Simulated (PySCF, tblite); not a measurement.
**C5H9BrSi: geometry, infrared bands and NMR shifts**

Wanted: the infrared bands and NMR shifts of C5H9BrSi (`C=C/C=C(/Br)C[SiH3]`), by calculation.

Programs: tblite 0.8.0 and PySCF 2.14.0, with density-fitted response routines of our own. Each step states its level of theory. These are calculated values for one molecule in the gas phase, unless marked as measured. Atoms count from 0, in the outputs and in this text.

### Step 1. Starting geometry

16 atoms, charge 0, multiplicity 1; geometry from: force field or distance geometry start.

Bonds of the start (Å): C0–C1 1.35, C1–C2 1.44, C2–C3 1.36, C3–Br4 1.89, C3–C5 1.52, C5–Si6 1.86, C0–H7 1.09, C0–H8 1.08, C1–H9 1.08, C2–H10 1.08, C5–H11 1.09, C5–H12 1.08, Si6–H13 1.48, Si6–H14 1.48, Si6–H15 1.49.

### Step 2. Relaxing the molecule with GFN2-xTB

What the job is given:

```
{"job": {"kind": "relax", "xc": "GFN2-xTB", "basis": "xTB"}, "charge": 0, "multiplicity": 1}
C      2.919400    -0.707900    -0.606800
C      1.603000    -0.398800    -0.558300
C      1.116600     0.769000     0.131600
C     -0.181100     1.162200     0.216100
Br    -0.601400     2.746200     1.154500
C     -1.381400     0.471400    -0.401800
Si    -2.304100    -0.700800     0.717400
H      3.678700    -0.076300    -0.144400
H      3.252000    -1.602900    -1.120000
H      0.898700    -1.078200    -1.022900
H      1.863300     1.388500     0.607900
H     -2.082300     1.224900    -0.771800
H     -1.077100    -0.079500    -1.285000
H     -2.832000    -0.005600     1.917100
H     -3.454800    -1.286600    -0.014300
H     -1.425300    -1.816700     1.169300
```

Started as:

```sh
> OMP_NUM_THREADS=1 python probes_run.py task.json out
```

This one command runs all jobs of the session in turn.

Output:

```text
step      E/eV     max force
  0    -572.81981    1.696
  1    -572.90153    0.713
  2    -572.92283    0.411
  3    -572.92860    0.275
  4    -572.93413    0.232
  5    -572.93613    0.134
  6    -572.93861    0.124
  7    -572.94011    0.116
  8    -572.94127    0.093
  9    -572.94276    0.100
 10    -572.94419    0.099
 11    -572.94549    0.093
 12    -572.94658    0.099
 13    -572.94763    0.105
 14    -572.94865    0.099
 15    -572.94956    0.090
 16    -572.95032    0.059
 17    -572.95099    0.068
 18    -572.95164    0.063
 19    -572.95225    0.066
 20    -572.95276    0.061
 21    -572.95321    0.051
 22    -572.95363    0.050
 23    -572.95408    0.057
 24    -572.95452    0.055
 25    -572.95490    0.039
 26    -572.95516    0.041
 27    -572.95535    0.034
 28    -572.95548    0.033
 29    -572.95559    0.022
 30    -572.95568    0.024
 31    -572.95578    0.031
 32    -572.95589    0.032
 33    -572.95599    0.026
 34    -572.95606    0.021
 35    -572.95611    0.018
 36    -572.95615    0.017
 37    -572.95620    0.018
 38    -572.95625    0.020
 39    -572.95630    0.024
 40    -572.95636    0.029
 41    -572.95642    0.025
 42    -572.95649    0.022
 43    -572.95655    0.021
 44    -572.95661    0.024
 45    -572.95667    0.022
 46    -572.95673    0.018
 47    -572.95679    0.018
 48    -572.95686    0.022
 49    -572.95692    0.020
 50    -572.95697    0.018
 51    -572.95701    0.017
 52    -572.95705    0.016
 53    -572.95710    0.019
 54    -572.95715    0.016
 55    -572.95718    0.015
 56    -572.95721    0.013
 57    -572.95724    0.020
 58    -572.95730    0.026
 59    -572.95737    0.023
 60    -572.95743    0.025
 61    -572.95748    0.020
 62    -572.95754    0.021
 63    -572.95759    0.021
 64    -572.95763    0.015
 65    -572.95766    0.015
 66    -572.95769    0.013
 67    -572.95771    0.014
 68    -572.95774    0.010
 69    -572.95775    0.010
 70    -572.95776    0.008
```

Step by step: (not every step is listed)

```
step  energy from step 0 (eV)  largest force (eV/Å)
   0                   0.0000                1.6965
   1                  -0.0817                0.7127
   2                  -0.1030                0.4105
   3                  -0.1088                0.2754
   4                  -0.1143                0.2321
   5                  -0.1163                0.1338
   6                  -0.1188                0.1241
   7                  -0.1203                0.1163
   8                  -0.1215                0.0925
  13                  -0.1278                0.1050
  18                  -0.1318                0.0629
  23                  -0.1343                0.0571
  28                  -0.1357                0.0331
  33                  -0.1362                0.0265
  38                  -0.1364                0.0201
  43                  -0.1367                0.0213
  48                  -0.1371                0.0223
  53                  -0.1373                0.0192
  58                  -0.1375                0.0260
  63                  -0.1378                0.0208
  65                  -0.1379                0.0148
  66                  -0.1379                0.0135
  67                  -0.1379                0.0144
  68                  -0.1379                0.0099
  69                  -0.1379                0.0104
  70                  -0.1380                0.0079
```

Close pairs (by a distance rule), those that changed most:

```
   bond  before (Å)  after (Å)  change (Å)
 C5–Si6       1.865      1.921      +0.056
  C3–C5       1.516      1.478      -0.039
 C3–Br4       1.888      1.920      +0.032
Si6–H15       1.491      1.463      -0.028
Si6–H13       1.484      1.460      -0.024
  C0–C1       1.353      1.331      -0.022
Si6–H14       1.484      1.462      -0.022
  C2–C3       1.359      1.337      -0.022
```

The end geometry stands in the next job.

### Step 3. Vibrational analysis with GFN2-xTB

What the job is given:

```
{"job": {"kind": "ir", "xc": "GFN2-xTB", "basis": "xTB"}, "charge": 0, "multiplicity": 1}
C      2.867749    -0.730785    -0.575622
C      1.580218    -0.395203    -0.585348
C      1.068619     0.751018     0.125062
C     -0.212413     1.131829     0.154380
Br    -0.659685     2.669771     1.213287
C     -1.380857     0.481209    -0.473951
Si    -2.252400    -0.701353     0.764550
H      3.596746    -0.155116    -0.029490
H      3.235719    -1.590819    -1.107213
H      0.872342    -0.997569    -1.137796
H      1.804757     1.331983     0.664167
H     -2.096072     1.235479    -0.804266
H     -1.066235    -0.077484    -1.355327
H     -2.724116     0.070351     1.910723
H     -3.371027    -1.310242     0.046515
H     -1.270943    -1.704126     1.178917
```

Output:

```text
mode    cm-1     km/mol
  1      36.2      0.04
  2      90.9      0.17
  3     105.2      0.03
  4     131.8      1.14
  5     174.7      0.57
  6     191.3      0.19
  7     314.5      0.39
  8     317.4      3.09
  9     404.0      5.37
 10     463.0      4.46
 11     514.9     26.69
 12     554.1     33.14
 13     638.5      9.25
 14     655.2      5.76
 15     722.5     20.76
 16     758.7    101.70
 17     777.7    226.95
 18     783.7    378.46
 19     814.4    143.33
 20     853.2      9.06
 21     885.1      6.32
 22     936.3      9.30
 23    1007.7     17.74
 24    1026.6     38.09
 25    1138.8      7.06
 26    1181.9     27.27
 27    1196.0     77.22
 28    1271.8      6.46
 29    1322.4     10.55
 30    1412.8      3.49
 31    1460.7      8.73
 32    1641.2    140.21
 33    1654.8      0.91
 34    2278.0    179.63
 35    2285.6    369.67
 36    2306.2    231.99
 37    2980.7     29.40
 38    2992.2      7.25
 39    3063.6      5.16
 40    3074.7     41.27
 41    3103.9     15.92
 42    3135.6     43.46
```

The strongest bands and the atoms that carry them (share of the mass-weighted mode):

```
cm⁻¹  km/mol                         atoms
 759   101.7  H14 48 %, H15 33 %, H13 10 %
 778   226.9            H13 47 %, H15 41 %
 784   378.5  H13 39 %, H14 33 %, H15 20 %
 814   143.3   H12 25 %, C5 23 %, H11 20 %
1641   140.2              C2 46 %, C3 45 %
2278   179.6                      H15 88 %
2286   369.7                      H14 87 %
2306   232.0                      H13 97 %
```

### Step 4. Shielding tensors: PBE0/pcSseg-1

Settings changed since step 3:

```diff
@@ -1,2 +1,2 @@
-{"job": {"kind": "ir", "xc": "GFN2-xTB", "basis": "xTB"}, "charge": 0, "multiplicity": 1}
+{"job": {"kind": "nmr", "xc": "PBE0", "basis": "pcSseg-1"}, "charge": 0, "multiplicity": 1}
 C      2.867749    -0.730785    -0.575622
```

With the program's defaults for keys left out, this is: GIAO PBE0/pcSseg-1 NMR shielding, non-relativistic, gas phase.

Output:

```text
coarse grid: 61896 points
cycle   1  E = -3058.5282746084  dE = -5.225e-01  |g| = 7.818e-01  |ddm| = 3.815e+00
cycle   2  E = -3058.4970330811  dE =  3.124e-02  |g| = 6.349e-01  |ddm| = 8.350e-01
cycle   3  E = -3058.5559060891  dE = -5.887e-02  |g| = 2.892e-01  |ddm| = 7.754e-01
cycle   4  E = -3058.5772174222  dE = -2.131e-02  |g| = 8.553e-02  |ddm| = 3.428e-01
cycle   5  E = -3058.5788940654  dE = -1.677e-03  |g| = 1.673e-02  |ddm| = 9.579e-02
cycle   6  E = -3058.5789704748  dE = -7.641e-05  |g| = 5.754e-03  |ddm| = 2.652e-02
cycle   7  E = -3058.5789785872  dE = -8.112e-06  |g| = 1.926e-03  |ddm| = 6.658e-03
final grid: 129392 points
cycle   8  E = -3058.5789544111  dE =  1.404e-06  |g| = 3.066e-03  |ddm| = 4.670e-03
cycle   9  E = -3058.5789499566  dE =  4.454e-06  |g| = 5.184e-03  |ddm| = 6.740e-03
cycle  10  E = -3058.5789568279  dE = -6.871e-06  |g| = 2.816e-04  |ddm| = 4.251e-03
cycle  11  E = -3058.5789568506  dE = -2.270e-08  |g| = 3.699e-05  |ddm| = 3.553e-04
cycle  12  E = -3058.5789568508  dE = -1.592e-10  |g| = 8.455e-06  |ddm| = 3.135e-05
converged SCF energy = -3058.5789568508

GIAO shielding tensors (ppm)
atom      isotropic    diamagn.    paramagn.     s11        s22        s33       span
  0 C       62.655     252.382    -189.727    -42.653     69.708    160.912    203.565
  1 C       48.721     256.638    -207.918    -67.786     51.049    162.899    230.685
  2 C       48.952     252.645    -203.693    -43.786     68.429    122.212    165.999
  3 C       36.527     256.477    -219.950    -51.718     58.565    102.733    154.452
  4 Br    1913.832    3123.077   -1209.245   1299.330   1581.794   2860.373   1561.043
  5 C      162.747     250.480     -87.733    143.260    154.162    190.817     47.557
  6 Si     418.387     879.142    -460.755    387.953    409.030    458.180     70.227
  7 H       26.261      30.382      -4.122     23.055     25.225     30.502      7.447
  8 H       26.289      29.184      -2.895     23.682     25.175     30.009      6.327
  9 H       25.122      33.913      -8.790     21.597     23.100     30.669      9.072
 10 H       25.246      32.874      -7.628     21.399     22.220     32.119     10.719
 11 H       29.612      29.481       0.131     24.493     29.804     34.540     10.048
 12 H       29.001      31.826      -2.825     24.438     27.765     34.800     10.362
 13 H       27.466      28.635      -1.170     23.174     27.913     31.310      8.136
 14 H       27.768      28.416      -0.647     24.516     24.979     33.810      9.295
 15 H       27.932      29.136      -1.205     24.230     27.047     32.518      8.288
```

It took 35 s on 1 thread of Arm Neoverse V1, shared host; peak memory 1 GiB.

Shifts follow as δ = σ(reference) − σ, with reference shieldings (ppm) from runs at the same level and on the same kind of geometry: ¹H TMS 31.72, ¹³C TMS 186.9, ²⁹Si TMS 349.2, ⁷⁹Br HBr 2622. The references are single molecules in the gas phase. Atoms listed in one row are averaged.

```
        atoms                                  environment  σ (ppm)  δ (ppm)  δ scaled to CDCl3
           C3              fully substituted alkene carbon     36.5    150.4              130.0
           C1                                    alkene CH     48.7    138.2              133.0
           C2                                    alkene CH     49.0    138.0              132.7
           C0                         terminal =CH2 carbon     62.7    124.3              119.4
           C5                 allylic sp3 CH2 bonded to Si    162.7     24.2               21.7
           H9                     hydrogen on an alkene CH    25.12     6.59               6.32
          H10                     hydrogen on an alkene CH    25.25     6.47               6.21
           H7           hydrogen on a terminal =CH2 carbon    26.26     5.46               5.25
           H8           hydrogen on a terminal =CH2 carbon    26.29     5.43               5.22
H13, H14, H15            hydrogen on a silicon bonded to C    27.72     4.00                  –
     H11, H12  hydrogen on an allylic sp3 CH2 bonded to Si    29.31     2.41               2.38
          Br4                          bromine bonded to C     1914      708                  –
          Si6                     silicon bonded to C, 3 H    418.4    -69.2                  –
```

The scaled column applies a straight-line fit of computed shieldings to shifts measured in CDCl3, with any fitted terms for Cl, Br or S neighbours (root-mean-square error 0.16 ppm for H, 1.9 ppm for C).

The run also stored atomic charges by several schemes (e):

```
atoms  Mulliken    IAO  Hirshfeld  ESP fit
   C0     -0.14  -0.31      -0.09    -0.54
   C1     -0.19  -0.14      -0.04    -0.02
   C2      0.05  -0.18      -0.07     0.00
   C3     -0.31  -0.04       0.01    -0.23
  Br4     -0.10  -0.02      -0.02    -0.04
   C5     -0.39  -0.54      -0.16    -0.23
  Si6      0.52   0.61       0.32     0.38
```

Mayer bond orders: C0–C1 1.90, C1–C2 1.10, C2–C3 1.71, C3–Br4 1.07, C3–C5 1.03, C5–Si6 0.87.

### Step 5. What came out

```
                                                              quantity                                   value
                             strongest single infrared mode (GFN2-xTB)                    784 cm⁻¹, 378 km/mol
                                          zero-point energy (GFN2-xTB)                           72.4 kcal/mol
                                ¹³C shifts against TMS (PBE0/pcSseg-1)    150.4, 138.2, 138.0, 124.3, 24.2 ppm
¹H shifts against TMS (PBE0/pcSseg-1, means over atoms taken as alike)  6.59, 6.47, 5.46, 5.43, 4.00, 2.41 ppm
                               ⁷⁹Br shifts against HBr (PBE0/pcSseg-1)                                 708 ppm
                               ²⁹Si shifts against TMS (PBE0/pcSseg-1)                               -69.2 ppm
```

**Reading.** The optimisation took 70 steps and gained 0.138 eV; among the close pairs (by a distance rule), C5–Si6 changed most, from 1.865 to 1.921 Å. No mode is imaginary among the 42: a minimum at this level. The strongest single mode, at 784 cm⁻¹, moves mainly H13 and H14. GFN2-xTB is a fitted tight-binding method: band positions and strengths are rough. Its intensities can rank the bands wrongly. C3 stands next to heavy halogen, whose spin-orbit shielding this run leaves out, so the computed shift lies too far downfield, most of all for carbon beside Br or I. At PBE0/pcSseg-1: The widest tensor belongs to Br4: span 1561 ppm, with a paramagnetic part of -1209 ppm. Spin-orbit coupling is left out, which matters for shieldings and couplings at and beside the heavy atoms.
